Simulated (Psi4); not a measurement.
**r2SCAN/6-31G(d) (spherical functions) run of CHClGaNO (SMILES O=C=[N][GaH][Cl])**

What is the vertical ionisation energy of CHClGaNO at r2SCAN/6-31G* (spherical functions)? 

Program for the calculation: Psi4 1.11.

1 further run of the same task is left out (set aside as unsound or not needed).

## Step 1: The molecule

The species is CHClGaNO (6 atoms), meant as a singlet with charge 0. SMILES: `O=C=[N][GaH][Cl]`. Geometry: relaxed at PBE0-D4/def2-TZVP. This is one conformer, not always the lowest.

Bond lengths: O1–C2 1.163 Å, C2–N3 1.203 Å, N3–Ga4 1.824 Å, Ga4–Cl5 2.132 Å, Ga4–H6 1.540 Å. Angles: O1–C2–N3 176.4°, C2–N3–Ga4 142.4°, N3–Ga4–Cl5 115.2°, N3–Ga4–H6 121.8°, Cl5–Ga4–H6 123.0°.

## Step 2: A single-point energy at r2SCAN/6-31G(d) (spherical functions)

File calc.in:

```
memory 1600 MB

molecule geom {
  0 1
  O     -1.32318623    -4.96355464    -1.31657219
  C     -1.30731253    -2.80813302    -0.88363594
  N     -1.43014473    -0.57579955    -0.46846311
  Ga     0.46959694     2.12480805     0.52099749
  Cl     4.34145680     1.31260377     1.28085637
  H     -0.67066380     4.78932189     0.77988997
  units au
  symmetry c1
  no_reorient
  no_com
}

set {
  reference rks
  puream true
  e_convergence 1e-09
  d_convergence 1e-08
  scf_type pk
  dft_radial_points 99
  dft_spherical_points 590
}

energy_value, wavefunction = energy("r2scan/6-31G*", return_wfn=True)
oeprop(wavefunction, "MULLIKEN_CHARGES", "DIPOLE", "MAYER_INDICES", title="R2SCAN")
```

Started as:

```console
$ psi4 -n 1 calc.in calc.out
```

calc.out:

```text
[...]
  Running in c1 symmetry.
[...]
  Nuclear repulsion =  378.168383066356114
[...]
  Multiplicity = 1
[...]
  Nalpha       = 35
  Nbeta        = 35
[...]
    Number of basis functions: 94
[...]
   @RKS iter   1: -2551.15204567954652   -1.05608e+00   3.30943e-02 DIIS/ADIIS
[...]
   @RKS iter  14: -2553.39133397313844   -1.63709e-11   9.94863e-09 DIIS
[...]
    Orbital Energies [Eh]
    ---------------------
    Doubly Occupied:
       1A   -372.047846     2A   -101.190168     3A    -45.826761
       4A    -40.553571     5A    -40.549900     6A    -40.549141
       7A    -19.027985     8A    -14.202243     9A    -10.187303
      10A     -9.367131    11A     -7.109888    12A     -7.104779
      13A     -7.103555    14A     -5.527809    15A     -3.796716
      16A     -3.788844    17A     -3.785957    18A     -1.079345
      19A     -0.906566    20A     -0.833081    21A     -0.817283
      22A     -0.816460    23A     -0.814945    24A     -0.814926
      25A     -0.765325    26A     -0.529213    27A     -0.468866
      28A     -0.433005    29A     -0.431592    30A     -0.402050
      31A     -0.351839    32A     -0.317556    33A     -0.304245
      34A     -0.284796    35A     -0.282007
[...]
  @RKS Final Energy: -2553.39133397313844
   => Energetics <=
    Nuclear Repulsion Energy =            378.1683830663561139
    One-Electron Energy =               -4300.3097662400014087
    Two-Electron Energy =                1493.2405204773460810
    DFT Exchange-Correlation Energy =    -124.4904712768388322
    Empirical Dispersion Energy =           0.0000000000000000
    VV10 Nonlocal Energy =                  0.0000000000000000
    Total Energy =                      -2553.3913339731384440
[...]
 Multipole Moments:
 ------------------------------------------------------------------------------------
     Multipole            Electronic (a.u.)      Nuclear  (a.u.)        Total (a.u.)
 ------------------------------------------------------------------------------------
 L = 1.  Multiply by 2.5417464519 to convert [e a0] to [Debye]
 Dipole X            :        -59.5546791           59.2512288           -0.3034503
 Dipole Y            :        -31.5291553           32.3848034            0.8556481
 Dipole Z            :        -19.4936833           19.5917355            0.0980522
 Magnitude           :                                                    0.9131429
[...]
  Mulliken Charges: (a.u.)
   Center  Symbol    Alpha    Beta     Spin     Total
       1     O     4.16996  4.16996  0.00000 -0.33991
       2     C     2.70260  2.70260  0.00000  0.59479
       3     N     3.72716  3.72716  0.00000 -0.45432
       4    GA    15.39251 15.39251  0.00000  0.21497
       5    CL     8.56223  8.56223  0.00000 -0.12446
       6     H     0.44553  0.44553  0.00000  0.10893
   Total alpha = 35.00000, Total beta = 35.00000, Total charge = -0.00000
  Mayer Bond Indices:
[...]
```

It took 22 s on 1 thread of Intel Xeon 6975P-C (Granite Rapids), shared host; peak memory 0.91 GiB.

## Step 3: The doublet cation, same level

File calc.py:

```python
import psi4

psi4.set_memory(1600000000)
psi4.set_num_threads(1)
psi4.core.set_output_file('chclgano.out', False)

geom = psi4.geometry("""
1 2
O     -1.32318623    -4.96355464    -1.31657219
C     -1.30731253    -2.80813302    -0.88363594
N     -1.43014473    -0.57579955    -0.46846311
Ga     0.46959694     2.12480805     0.52099749
Cl     4.34145680     1.31260377     1.28085637
H     -0.67066380     4.78932189     0.77988997
units bohr
symmetry c1
""")

options = {'basis': '6-31G*', 'reference': 'uks', 'puream': True, 'e_convergence': 1e-09, 'd_convergence': 1e-08, 'scf_type': 'pk', 'dft_radial_points': 99, 'dft_spherical_points': 590, 'maxiter': 100}
psi4.set_options(options)

energy_value = psi4.energy("R2SCAN")
print(f'total energy {energy_value:.8f} hartree = {energy_value * 27.211386:.5f} eV')
```

Started as:

```console
$ python calc.py
```

chclgano.out:

```text
[...]
  Running in c1 symmetry.
[...]
  Nuclear repulsion =  378.168383066356114
[...]
  Multiplicity = 2
[...]
  Nalpha       = 35
  Nbeta        = 34
[...]
    Number of basis functions: 94
[...]
   @UKS iter   1: -2550.59686920849572   -5.00910e-01   3.34103e-02 DIIS/ADIIS
[...]
   @UKS iter  25: -2552.99829264760774   -9.09495e-13   4.51191e-09 DIIS
[...]
   @S^2 Observed:                7.616632274E-01
[...]
    Orbital Energies [Eh]
    ---------------------
    Alpha Occupied:
       1A   -372.262953     2A   -101.434406     3A    -46.041864
       4A    -40.768208     5A    -40.765194     6A    -40.764436
       7A    -19.302775     8A    -14.484610     9A    -10.438399
      10A     -9.609363    11A     -7.354504    12A     -7.348807
      13A     -7.344711    14A     -5.742623    15A     -4.010282
      16A     -4.004385    17A     -4.000911    18A     -1.340528
      19A     -1.180291    20A     -1.055461    21A     -1.035055
      22A     -1.031449    23A     -1.030234    24A     -1.028603
      25A     -0.995752    26A     -0.775401    27A     -0.715155
      28A     -0.693167    29A     -0.678892    30A     -0.623969
      31A     -0.578506    32A     -0.554147    33A     -0.545292
      34A     -0.530460    35A     -0.527995
[...]
  @UKS Final Energy: -2552.99829264760774
   => Energetics <=
    Nuclear Repulsion Energy =            378.1683830663561139
    One-Electron Energy =               -4284.0694994869563743
    Two-Electron Energy =                1477.0258855843990204
    DFT Exchange-Correlation Energy =    -124.1230618114066147
    Empirical Dispersion Energy =           0.0000000000000000
    VV10 Nonlocal Energy =                  0.0000000000000000
    Total Energy =                      -2552.9982926476077409
[...]
 Multipole Moments:
 ------------------------------------------------------------------------------------
     Multipole            Electronic (a.u.)      Nuclear  (a.u.)        Total (a.u.)
 ------------------------------------------------------------------------------------
 L = 1.  Multiply by 2.5417464519 to convert [e a0] to [Debye]
 Dipole X            :          0.5968360           -1.0890855           -0.4922494
 Dipole Y            :          3.7593362           -3.8438147           -0.0844785
 Dipole Z            :          0.8902148           -1.0242108           -0.1339959
 Magnitude           :                                                    0.5171083
[...]
```

Standard output:

```text
total energy -2552.99829265 hartree = -69470.62200 eV
```

Wall time 49 s (1 thread of Intel Xeon 6975P-C (Granite Rapids), shared host); peak memory 0.91 GiB.

## Step 4: Summary of results

At r2SCAN/6-31G* (spherical functions):

| quantity | value |
| --- | --- |
| singlet CHClGaNO: total energy | -2553.39133 Eh |
| singlet CHClGaNO: dipole moment | 2.32 D |
| singlet CHClGaNO: HOMO energy | -7.67 eV |
| singlet CHClGaNO: LUMO energy | -2.37 eV |
| singlet CHClGaNO: HOMO–LUMO gap | 5.30 eV |
| doublet cation: total energy | -2552.99829 Eh |
| doublet cation: HOMO energy (highest over α and β) | -13.97 eV |
| doublet cation: LUMO energy (lowest over α and β) | -13.63 eV |
| doublet cation: ⟨S²⟩ | 0.762 |
| vertical ionisation energy (to the doublet cation) | 10.695 eV |

**Reading.** Removing an electron at fixed nuclei costs 10.70 eV (247 kcal/mol). The negative HOMO energy of the first species, 7.67 eV, lies 3.02 eV below that difference.
